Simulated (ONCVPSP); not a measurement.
# Ge: generating and testing an ONCV potential

Task: generate the file, and judge it by its errors in other configurations, its logarithmic derivatives, its ghosts and its cutoff.

Method: ONCVPSP 4.0.1.1 (patched build), PBE, scalar-relativistic.

15 further runs of the same task are left out: 5 that didn't finish, 10 set aside as unsound or not needed.

## (1) The atom and the settings

The settings as typed:

| Item | Value |
| --- | --- |
| element | germanium (Ge, Z = 32) |
| type | optimised norm-conserving Vanderbilt (ONCV) |
| frozen core | [Ne] |
| valence charge | 22 |
| reference configuration | 3s2 3p6 3d10 4s2 4p2 |
| partial waves | 3s+4s: rc 0.95 bohr, ncon 3, nbas 7, qcut 14.4 1/bohr, 3 projectors, debl 0.9 Ha; 3p+4p: rc 0.90 bohr, ncon 4, nbas 7, qcut 17.6 1/bohr, 2 projectors; 3d: rc 0.95 bohr, ncon 5, nbas 10, qcut 17.4 1/bohr, 2 projectors, debl 3.3 Ha |
| local potential | polynomial inside 0.60 bohr (lpopt 5, dvloc0 0 Ha) |
| core correction | not asked for |

The outer shells as boxes (Hund's rule for the drawing; the calculation is spin-unpolarised):

```
[Ne] core
3s [↑↓]
3p [↑↓][↑↓][↑↓]
3d [↑↓][↑↓][↑↓][↑↓][↑↓]
4s [↑↓]
4p [↑ ][↑ ][  ]
```

An earlier all-electron run gives the scale for the radii.

All-electron outer shells of the reference configuration (PBE, scalar-relativistic, ld1.x):

```json
{"shell": "2s", "level (eV)": "-1371.79", "outermost node (bohr)": "0.06", "outermost maximum (bohr)": "0.18"}
{"shell": "2p", "level (eV)": "-1198.71", "outermost node (bohr)": "–", "outermost maximum (bohr)": "0.14"}
{"shell": "3s", "level (eV)": "-168.49", "outermost node (bohr)": "0.26", "outermost maximum (bohr)": "0.54"}
{"shell": "3p", "level (eV)": "-115.62", "outermost node (bohr)": "0.23", "outermost maximum (bohr)": "0.54"}
{"shell": "3d", "level (eV)": "-29.31", "outermost node (bohr)": "–", "outermost maximum (bohr)": "0.50"}
{"shell": "4s", "level (eV)": "-11.73", "outermost node (bohr)": "0.77", "outermost maximum (bohr)": "1.75"}
{"shell": "4p", "level (eV)": "-3.90", "outermost node (bohr)": "0.82", "outermost maximum (bohr)": "2.22"}
```

## (2) Generation

File Ge.dat:

```
# ATOM AND REFERENCE CONFIGURATION
# atsym  z   nc   nv     iexc    psfile
  Ge 32.00    3    5        4      upf
#
#   n    l    f
    1    0    2.00
    2    0    2.00
    2    1    6.00
    3    0    2.00
    3    1    6.00
    3    2   10.00
    4    0    2.00
    4    1    2.00
#
# PSEUDOPOTENTIAL AND OPTIMIZATION
# lmax
    2
#
#   l,   rc,      ep,       ncon, nbas, qcut
    0    0.95    0.00    3    7   14.40
    1    0.90    0.00    4    7   17.60
    2    0.95    0.00    5   10   17.40
#
# LOCAL POTENTIAL
# lloc, lpopt,  rc(5),   dvloc0
    4    5    0.60    0.00
#
# VANDERBILT-KLEINMAN-BYLANDER PROJECTORs
# l, nproj, debl
    0    3    0.90
    1    2    1.70
    2    2    3.30
#
# MODEL CORE CHARGE
# icmod, fcfact, rcfact
    0    0.00    0.00
#
# LOG DERIVATIVE ANALYSIS
# epsh1, epsh2, depsh
   -8.00    5.00    0.04
#
# OUTPUT GRID
# rlmax, drl
    6.00    0.01
#
# TEST CONFIGURATIONS
# ncnf
    4
# nvcnf
#   n    l    f
    5
    3    0    2.00
    3    1    6.00
    3    2   10.00
    4    0    2.00
    4    1    1.00
#
    5
    3    0    2.00
    3    1    6.00
    3    2   10.00
    4    0    2.00
    4    1    0.00
#
    5
    3    0    2.00
    3    1    6.00
    3    2   10.00
    4    0    1.00
    4    1    0.00
#
    5
    3    0    2.00
    3    1    6.00
    3    2    9.00
    4    0    2.00
    4    1    2.00
#
```

Command:

```console
oncvpsp.x < Ge.dat > Ge.out
```

What the program wrote to Ge.out (without the consistency checks and plot data):

```text
ONCVPSP  (Optimized Norm-Conservinng Vanderbilt PSeudopotential)
scalar-relativistic version 4.0.1.1, modified

#   n    l    f        energy (Ha)
    1    0    2.00    -4.0281571E+02
    2    0    2.00    -5.0412488E+01
    2    1    6.00    -4.4051811E+01
    3    0    2.00    -6.1919266E+00
    3    1    6.00    -4.2489733E+00
    3    2   10.00    -1.0771536E+00
    4    0    2.00    -4.3112376E-01
    4    1    2.00    -1.4315416E-01

Reference configufation results
  iterations    25
  all-electron total energy (Ha)   -2.09883316D+03

Begin loop to  construct optimized pseudo wave functions
and semi-local pseudopoentials for all angular momenta

   Wellstate for l =  0  n =  5
     eigenvalue =   0.4689
     asymptotic potential =   0.9689
     half-point radius =  4.5058

Calculating optimized projector #   1

 for l=   0

    Fraction of norm inside rc  0.910601
    Optimizing pswf for qcut=  14.41 a_B^-1,  ecut= 103.82 Ha
    Residual kinetic energy error=  5.65D-07 Ha

    Energy error per electron        Cutoff
         Ha          eV             Ha
         0.01000     0.27211       55.10
         0.00100     0.02721       70.21
         0.00010     0.00272       82.04
         0.00001     0.00027       91.95

Calculating optimized projector #   2

 for l=   0

    Fraction of norm inside rc  0.041131
    Optimizing pswf for qcut=  14.41 a_B^-1,  ecut= 103.82 Ha
    Residual kinetic energy error=  1.40D-07 Ha

    Energy error per electron        Cutoff
         Ha          eV             Ha
         0.01000     0.27211       41.03
         0.00100     0.02721       61.36
         0.00010     0.00272       76.04
         0.00001     0.00027       87.29

Calculating optimized projector #   3

 for l=   0

    Fraction of norm inside rc  0.020099
    Optimizing pswf for qcut=  14.41 a_B^-1,  ecut= 103.82 Ha
    Residual kinetic energy error=  8.62D-08 Ha

    Energy error per electron        Cutoff
         Ha          eV             Ha
         0.01000     0.27211       33.79
         0.00100     0.02721       56.55
         0.00010     0.00272       73.07
         0.00001     0.00027       85.04

Calculating optimized projector #   1

 for l=   1

    Fraction of norm inside rc  0.846176
    Optimizing pswf for qcut=  17.62 a_B^-1,  ecut= 155.19 Ha
    Residual kinetic energy error=  9.90D-08 Ha

    Energy error per electron        Cutoff
         Ha          eV             Ha
         0.01000     0.27211       47.84
         0.00100     0.02721       59.45
         0.00010     0.00272       69.09
         0.00001     0.00027       98.50

Calculating optimized projector #   2

 for l=   1

    Fraction of norm inside rc  0.020452
    Optimizing pswf for qcut=  17.62 a_B^-1,  ecut= 155.19 Ha
    Residual kinetic energy error=  3.00D-09 Ha

    Energy error per electron        Cutoff
         Ha          eV             Ha
         0.01000     0.27211       31.89
         0.00100     0.02721       45.74
         0.00010     0.00272       57.19
         0.00001     0.00027       69.82

   Wellstate for l =  2  n =  5
     eigenvalue =   2.2228
     asymptotic potential =   2.7228
     half-point radius =  3.1022

Calculating optimized projector #   1

 for l=   2

    Fraction of norm inside rc  0.769868
    Optimizing pswf for qcut=  17.40 a_B^-1,  ecut= 151.33 Ha
    Residual kinetic energy error=  7.72D-06 Ha

    Energy error per electron        Cutoff
         Ha          eV             Ha
         0.01000     0.27211      105.34
         0.00100     0.02721      123.16
         0.00010     0.00272      136.87
         0.00001     0.00027      150.12

Calculating optimized projector #   2

 for l=   2

    Fraction of norm inside rc  0.043210
    Optimizing pswf for qcut=  17.40 a_B^-1,  ecut= 151.33 Ha
    Residual kinetic energy error=  4.55D-06 Ha

    Energy error per electron        Cutoff
         Ha          eV             Ha
         0.01000     0.27211       91.71
         0.00100     0.02721      114.91
         0.00010     0.00272      132.50
         0.00001     0.00027      146.30

Construct Vanderbilt / Kleinmman-Bylander projectors

B matrix Hermiticity error, ll=   0
   1   2    1.0349E-03
   1   3   -8.3443E-04
   2   3    3.5164E-05

  Orthonormal projector coefficients  4.4198E+01  9.4184E+00  8.8461E-01

B matrix Hermiticity error, ll=   1
   1   2    4.9570E-04

  Orthonormal projector coefficients  1.5830E+01  2.6513E+00

B matrix Hermiticity error, ll=   2
   1   2   -4.5438E-04

  Orthonormal projector coefficients -1.2858E+01 -4.3250E+00

Pseudoatom total energy -292.100879

Diagnostic tests using Vanderbilt-Kleinman-Bylander pseudopotentials
  1 or more projectors used as specified by nproj input data

   l    rcore       rmatch      e in        delta e   norm test  slope test

   0   0.9534557   0.9824047  -6.1919266   0.0000071   1.0003041   1.0003003
   0   0.9534557   0.9824047  -0.4311238   0.0000254   1.0001107   1.0000875
   0   0.9534557   0.9824047   0.4688762   0.0001826   1.0006154   1.0006154

   1   0.9034803   0.9309119  -4.2489733  -0.0000105   1.0002664   1.0003069
   1   0.9034803   0.9309119  -0.1431542   0.0000171   1.0001865   1.0001462

   2   0.9534557   0.9824047  -1.0771536  -0.0000265   1.0002061   1.0002314
   2   0.9534557   0.9824047   2.2228464   0.0000219   1.0004908   1.0004908

 Testing for bound ghosts
   n   l    E NL Schr. Eq   E Basis Diag.   E Cutoff

   1   0       -6.191919       -6.191911    290.02
   2   0       -0.431098       -0.145665    290.02

   2   1       -4.248984       -4.248834    273.31
   3   1       -0.143137        0.477815    273.31

   3   2       -1.077180       -1.073112    609.88

 Testing for highly-localized positive-energy ghosts
       l    <radius>/rc     E Basis Diag.   E Cutoff

       0        0.804555       45.224960    290.02  WARNING - GHOST(+)

Test configuration 0

   n   l     f        eae           eps        diff
   1   0  2.0000 -402.81570560
   2   0  2.0000  -50.41248757
   2   1  6.0000  -44.05181077
   3   0  2.0000   -6.19192659   -6.19191947    7.11D-06
   3   1  6.0000   -4.24897334   -4.24898381   -1.05D-05
   3   2 10.0000   -1.07715362   -1.07718009   -2.65D-05
   4   0  2.0000   -0.43112376   -0.43109837    2.54D-05
   4   1  2.0000   -0.14315416   -0.14313710    1.71D-05

    Total energies and differences
      AE_ref= -2.09883316D+03  AE_tst= -2.09883316D+03  dif=  0.00D+00
      PS_ref= -2.92100879D+02  PS_tst= -2.92100879D+02  dif= -3.35D-12
      PSP excitation error=  3.35D-12

Test configuration 1

   n   l     f        eae           eps        diff
   1   0  2.0000 -403.15060002
   2   0  2.0000  -50.74465659
   2   1  6.0000  -44.38432619
   3   0  2.0000   -6.52362329   -6.52358292    4.04D-05
   3   1  6.0000   -4.58069972   -4.58064976    5.00D-05
   3   2 10.0000   -1.40818962   -1.40823708   -4.75D-05
   4   0  2.0000   -0.72980429   -0.72976433    4.00D-05
   4   1  1.0000   -0.41315242   -0.41311930    3.31D-05

    Total energies and differences
      AE_ref= -2.09883316D+03  AE_tst= -2.09855959D+03  dif=  2.74D-01
      PS_ref= -2.92100879D+02  PS_tst= -2.91827298D+02  dif=  2.74D-01
      PSP excitation error= -1.07D-05

Test configuration 2

   n   l     f        eae           eps        diff
   1   0  2.0000 -403.55957955
   2   0  2.0000  -51.14734444
   2   1  6.0000  -44.78776752
   3   0  2.0000   -6.92516083   -6.92507557    8.53D-05
   3   1  6.0000   -4.98220147   -4.98204576    1.56D-04
   3   2 10.0000   -1.80786425   -1.80798545   -1.21D-04
   4   0  2.0000   -1.07491036   -1.07484867    6.17D-05

    Total energies and differences
      AE_ref= -2.09883316D+03  AE_tst= -2.09799220D+03  dif=  8.41D-01
      PS_ref= -2.92100879D+02  PS_tst= -2.91259881D+02  dif=  8.41D-01
      PSP excitation error= -4.47D-05

Test configuration 3

   n   l     f        eae           eps        diff
   1   0  2.0000 -404.08879965
   2   0  2.0000  -51.66384468
   2   1  6.0000  -45.30535013
   3   0  2.0000   -7.44173834   -7.44167284    6.55D-05
   3   1  6.0000   -5.49827965   -5.49807662    2.03D-04
   3   2 10.0000   -2.31871468   -2.31916362   -4.49D-04
   4   0  1.0000   -1.48670540   -1.48660712    9.83D-05

    Total energies and differences
      AE_ref= -2.09883316D+03  AE_tst= -2.09671363D+03  dif=  2.12D+00
      PS_ref= -2.92100879D+02  PS_tst= -2.89981247D+02  dif=  2.12D+00
      PSP excitation error= -1.08D-04

Test configuration 4

   n   l     f        eae           eps        diff
   1   0  2.0000 -403.60108251
   2   0  2.0000  -51.23847114
   2   1  6.0000  -44.87440571
   3   0  2.0000   -6.93659306   -6.93865358   -2.06D-03
   3   1  6.0000   -4.98495306   -4.98602775   -1.07D-03
   3   2  9.0000   -1.79004533   -1.78715491    2.89D-03
   4   0  2.0000   -0.83547394   -0.83562205   -1.48D-04
   4   1  2.0000   -0.48434661   -0.48434894   -2.34D-06

    Total energies and differences
      AE_ref= -2.09883316D+03  AE_tst= -2.09741149D+03  dif=  1.42D+00
      PS_ref= -2.92100879D+02  PS_tst= -2.90680193D+02  dif=  1.42D+00
      PSP excitation error=  9.85D-04
```

Wall time 6.7 s (1 thread of Neoverse-N1, shared host).

All-electron and pseudo partial waves u(r) = r·R(r), from the program's wave files:

```
r (bohr)   3d AE   3d PS    3p AE   3p PS
   0.047  0.0291  0.0056  -0.3852  0.0284
   0.095  0.1494  0.0430  -0.6962  0.1122
   0.142  0.3295  0.1320  -0.6406  0.2401
   0.190  0.5313  0.2820  -0.3373  0.4049
   0.237  0.7150  0.4749   0.0537  0.5847
   0.285  0.8718  0.6934   0.4466  0.7709
   0.332  0.9892  0.8981   0.7723  0.9408
   0.380  1.0734  1.0701   1.0258  1.0893
   0.427  1.1242  1.1852   1.1956  1.2017
   0.475  1.1486  1.2440   1.2975  1.2782
   0.522  1.1508  1.2508   1.3400  1.3152
   0.570  1.1363  1.2201   1.3382  1.3174
   0.617  1.1098  1.1686   1.3039  1.2897
   0.665  1.0739  1.1079   1.2463  1.2382
   0.712  1.0329  1.0489   1.1753  1.1714
   0.760  0.9872  0.9927   1.0944  1.0929
   0.807  0.9404  0.9416   1.0114  1.0108
   0.855  0.8918  0.8918   0.9260  0.9258
   0.902  0.8442  0.8440   0.8443  0.8441
   0.950  0.7964  0.7962   0.7643  0.7641
   0.997  0.7507  0.7506   0.6904  0.6902
   1.045  0.7057  0.7056   0.6199  0.6198
   1.092  0.6633  0.6632   0.5562  0.5561
   1.140  0.6220  0.6219   0.4965  0.4964
   1.187  0.5835  0.5834   0.4432  0.4431
   1.235  0.5462  0.5461   0.3939  0.3938
```

## (3) The configuration tests of the same run

The tests as a table, with energies relative to 3s2 3p6 3d10 4s2 4p2.

```csv
valence configuration,charge,ΔE all-electron (eV),error AE − PS (meV)
3s2 3p6 3d10 4s2 4p1,+1,7.444,-0.3
3s2 3p6 3d10 4s2 4p0,+2,22.884,-1.2
3s2 3p6 3d10 4s1 4p0,+3,57.675,-2.9
3s2 3p6 3d9 4s2 4p2,+1,38.686,+27
```

## (4) Does it scatter like the atom?

Taken from the files of the generation run. The phase is arctan(r·R′/R) of the radial function R, unwrapped, with energies in Ha. A pole is an energy at which the radial function vanishes at the test radius. The pseudo phase is shifted by a multiple of π to meet the all-electron one at the reference energy. Levels narrower than the energy grid can be missing from the poles. The last column is the largest difference on the grid between −0.5 and +0.5 Ha.

| channel | radius (bohr) | reference (Ha) | poles AE | poles PS | window around the reference with phases within 0.05 rad (Ha) | largest difference near zero (rad) |
| --- | --- | --- | --- | --- | --- | --- |
| s | 0.96 | -0.43 | -4.51 | -4.51 | the whole range | 0.000 |
| p | 0.91 | -0.14 | -1.83 | -1.83 | the whole range | 0.000 |
| d | 0.96 | -1.08 | 0.74 | 0.74 | the whole range | 0.000 |

Phases (rad) along the scan:

```
E (Ha)    s AE    s PS    d AE    d PS
 -7.96  -0.092  -0.092   1.188   1.188
 -7.24  -0.787  -0.787   1.155   1.155
 -6.52  -1.185  -1.185   1.113   1.113
 -5.80  -1.387  -1.387   1.057   1.057
 -5.08  -1.506  -1.506   0.977   0.977
 -4.36  -1.586  -1.586   0.854   0.854
 -3.64  -1.646  -1.646   0.645   0.645
 -2.92  -1.697  -1.697   0.253   0.253
 -2.20  -1.744  -1.744  -0.380  -0.380
 -1.48  -1.789  -1.789  -0.943  -0.943
 -0.76  -1.836  -1.836  -1.262  -1.262
 -0.04  -1.888  -1.888  -1.443  -1.443
  0.68  -1.949  -1.949  -1.563  -1.563
  1.40  -2.024  -2.024  -1.654  -1.654
  2.12  -2.121  -2.121  -1.734  -1.734
  2.84  -2.254  -2.254  -1.812  -1.812
  3.56  -2.443  -2.443  -1.899  -1.899
  4.28  -2.715  -2.715  -2.005  -2.005
  5.00  -3.074  -3.074  -2.148  -2.148
```

## (5) Convergence and ghost test

Read off the output, the cutoffs (Ha) at which the residual kinetic energy of the hardest occupied pseudo-wave falls to 1 and 0.1 mHa per electron: 123 Ha and 137 Ha.

The program's own ghost test: no bound ghost flagged; GHOST(+) flagged for s at 1230.6 eV.

Cutoff (Ha) at which the first wave of each channel reaches a given error (Ha per electron):

```
  error     s     p      d
1.0e-02  55.1  47.8  105.3
3.2e-03  63.3  53.8  115.2
1.0e-03  70.2  59.5  123.2
3.2e-04  76.6  64.4  130.9
1.0e-04  82.0  69.1  136.9
3.2e-05  86.9  74.6  142.8
1.0e-05  92.0  98.5  150.1
```

## (6) Outcome

```
                                                quantity                             value
  cutoffs for 1 and 0.1 mHa per electron, occupied waves                 123 Ha and 137 Ha
                                            bound ghosts                        none found
                                          GHOST(+) flags                      s at 1231 eV
                            largest test error (AE − PS)  +27 meV, for 3s2 3p6 3d9 4s2 4p2
largest phase difference near zero energy, channels read                         0.000 rad
```

In words: The worst unpolarised test, 3s2 3p6 3d9 4s2 4p2, is off by 27 meV on 38.7 eV; by total energies transferability rates as fair. By its cutoff, 123 Ha for the looser tolerance, it is very hard. At the looser tolerance the 3d wave is the slowest; 3s needs 70 Ha. It is free of bound ghosts as far as tested. Near zero energy the phases of the channels with partial waves agree within 0.001 rad. The program also flags highly localised states, GHOST(+) (s).
